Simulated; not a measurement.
# KCaI3: a trial structure relaxed, part 3 of 3

Where does KCaI3 go from the start given, tetragonal perovskite type (P4mm, No. 99)?

DFT PBE, scalar-relativistic, plane waves, PAW. Earlier steps stand in the parts before.

## (4) Full relaxation

Contents of input.yaml:

```yaml
crystal:
  lattice:
    - [6.1728177327, 0.0, 0.0]
    - [0.0, 6.1728177327, 0.0]
    - [0.0, 0.0, 6.1728177327]
  atoms:
    - { symbol: K, position: [0.0, 0.0, 0.0] }
    - { symbol: Ca, position: [0.5, 0.5, 0.5] }
    - { symbol: I, position: [0.5, 0.5, 0.0] }
    - { symbol: I, position: [0.0, 0.5, 0.5] }
    - { symbol: I, position: [0.5, 0.0, 0.5] }
basis:
  ecutwfc: 420
kpoints:
  mp_grid: { grid: [4, 4, 4] }
hamiltonian:
  xc: pbe
scf:
  occupations: { method: gaussian, width: 0.02 }
output:
  forces: true
  stress: true
  eigenvalues: true
  write_density: true
  write_potential: true
  elf: true
  volumetric_format: npy
relax:
  adjacent_minimum: "off"
  f_tol: 0.01
  max_steps: 80
  cell: { stress_tol: 0.05 }
```

Run with:

```
$ dft run input.yaml --threads 1 --pin off --max-ram 2560MiB --backend cpu --events-out ev --progress --plain --runs-dir out
```

Log (excerpt; [...] marks lines left out):

```text
Warning: RAYON_NUM_THREADS=1 ignored (pool sized by the plan → 1); use --threads N
[...]
Pseudopotentials: kind: paw
Pseudopotential: K, paw, valence charge 9, recommended cutoff 420 eV (normal), K.paw
Pseudopotential: Ca, paw, valence charge 10, recommended cutoff 420 eV (normal), Ca.paw
Pseudopotential: I, paw, valence charge 17, recommended cutoff 420 eV (normal), I.paw
Functional definition: PBE
[...]
Crystal: 5 atoms, lattice volume = 235.207 Å³
[...]
  F+E_penalty+E_count = -25900.89894183 eV   max|allowed force component| = 3.631e-29 eV/Å   (the final SCF, on the basis selected at the relaxed cell)
  cell:  # Å, volume = 235.2071 Å³
    - [6.1728177327, 0.0, 0.0]
    - [0.0, 6.1728177327, 0.0]
    - [0.0, 0.0, 6.1728177327]
  atoms:
    - { symbol: K, position: [0.0, 0.0, 0.0] }
    - { symbol: Ca, position: [0.5, 0.5, 0.5] }
    - { symbol: I, position: [0.5, 0.5, 0.0] }
    - { symbol: I, position: [0.0, 0.5, 0.5] }
    - { symbol: I, position: [0.5, 0.0, 0.5] }
```

It took 22 s on 1 thread of Arm Neoverse V1, shared host; peak memory 0.47 GiB.

Relaxation path:

```
step  E - E(step 1) (eV/cell)  largest force component (eV/Å)  pressure (GPa)  volume (Å³)
   1                   0.0000                          0.0000            0.02       235.21
   2                   0.0000                          0.0000            0.02       235.21
```

Step 1 is the start. Step 2 repeats the geometry before it on a plane-wave basis chosen anew for that cell, so its energy need not be comparable with the rows above.

|  | before | after | change |
| --- | --- | --- | --- |
| a (Å) | 6.173 | 6.173 | 0.0 % |
| b (Å) | 6.173 | 6.173 | 0.0 % |
| c (Å) | 6.173 | 6.173 | 0.0 % |
| volume (Å³/atom) | 47.04 | 47.04 | 0.0 % |
| shortest distance (Å) | 3.086 | 3.086 | 0.0 % |
| space group (0.01 Å) | Pm-3m | Pm-3m | same |

Forces and stress were held to the start's 48 operations: a distortion of lower symmetry was not tested.

Density in a lattice plane of the grid's cell (edges 6.17 and 6.17 Å, at 0.500 of the third edge), which holds Ca and I.

Ten even steps from ' ' (-0.01 e/Å³) to '@' (18.00 e/Å³):
```
                    ::++**++::                  
                      ......                    
                                                
                                                
                                                
                                                
                                                
::..                  ......                  ..
##++::              ..::--::..              ::++
@@##--              ..------..              --##
##++::              ..::--::..              ::++
::..                  ......                  ..
                                                
                                                
                                                
                                                
                                                
                      ......                    
                    ::++**++::                  
                    --%%@@%%--                  
```
Columns run along the first of these edges and rows up along the second, over one cell in 24 and 20 even steps from the bottom left corner. Atoms in the plane (fractional): Ca at (0.50, 0.50), I at (0.50, 0.00), I at (0.00, 0.50).

ELF in the same plane.

Ten even steps from '0' (0.00) to '9' (0.86):
```
000025898753235789852000
000013688776567788631000
210001478887778887410001
653100136888888863100135
887531012455555421013578
888863100001110000136888
778887300035653000378887
556788401489998410488765
125788512799999721588752
524688513899899831588642
125788512799999721588752
556788401489998410488765
778887300035653000378887
888863100001110000136888
887531012455555421013578
653100136888888863100135
210001478887778887410001
000013688776567788631000
000025898753235789852000
000036898642524689863000
```
Columns run along the first of these edges and rows up along the second, over one cell in 24 and 20 even steps from the bottom left corner. Atoms in the plane (fractional): Ca at (0.50, 0.50), I at (0.50, 0.00), I at (0.00, 0.50).

Both are smooth fields of the valence electrons: close to the nuclei they are not physical.

The highest ELF values outside the cores: 0.80 beside I, off the lines to its neighbours, 1.4 Å from I.

## (5) Results

The summary covers parts 1 to 3. Changes of volume or cell count from the first structure of part 1.

Formation energies count from the elements, computed with the same settings in runs not shown here.

| quantity | value |
| --- | --- |
| cell | a = 6.173 Å, b = 6.173 Å, c = 6.173 Å, α = 90.00°, β = 90.00°, γ = 90.00° |
| space group | Pm-3m (No. 221) |
| volume | 47.04 Å³/atom |
| gap on the mesh | 3.26 eV |
| formation energy from the elements | -1.506 eV/atom |

The structure ended in another space group than at the start: P4mm to Pm-3m. With -1.51 eV/atom it lies under the elements, which doesn't yet make it stable against other compounds of them. These runs have no spin-orbit coupling; with I it would split and shift bands.

The gaps are Kohn-Sham values of a semilocal functional, not quasiparticle or optical gaps. Such gaps usually fall short of the measured ones; spin-orbit coupling, left out here, narrows gaps with I, so the two errors partly cancel.
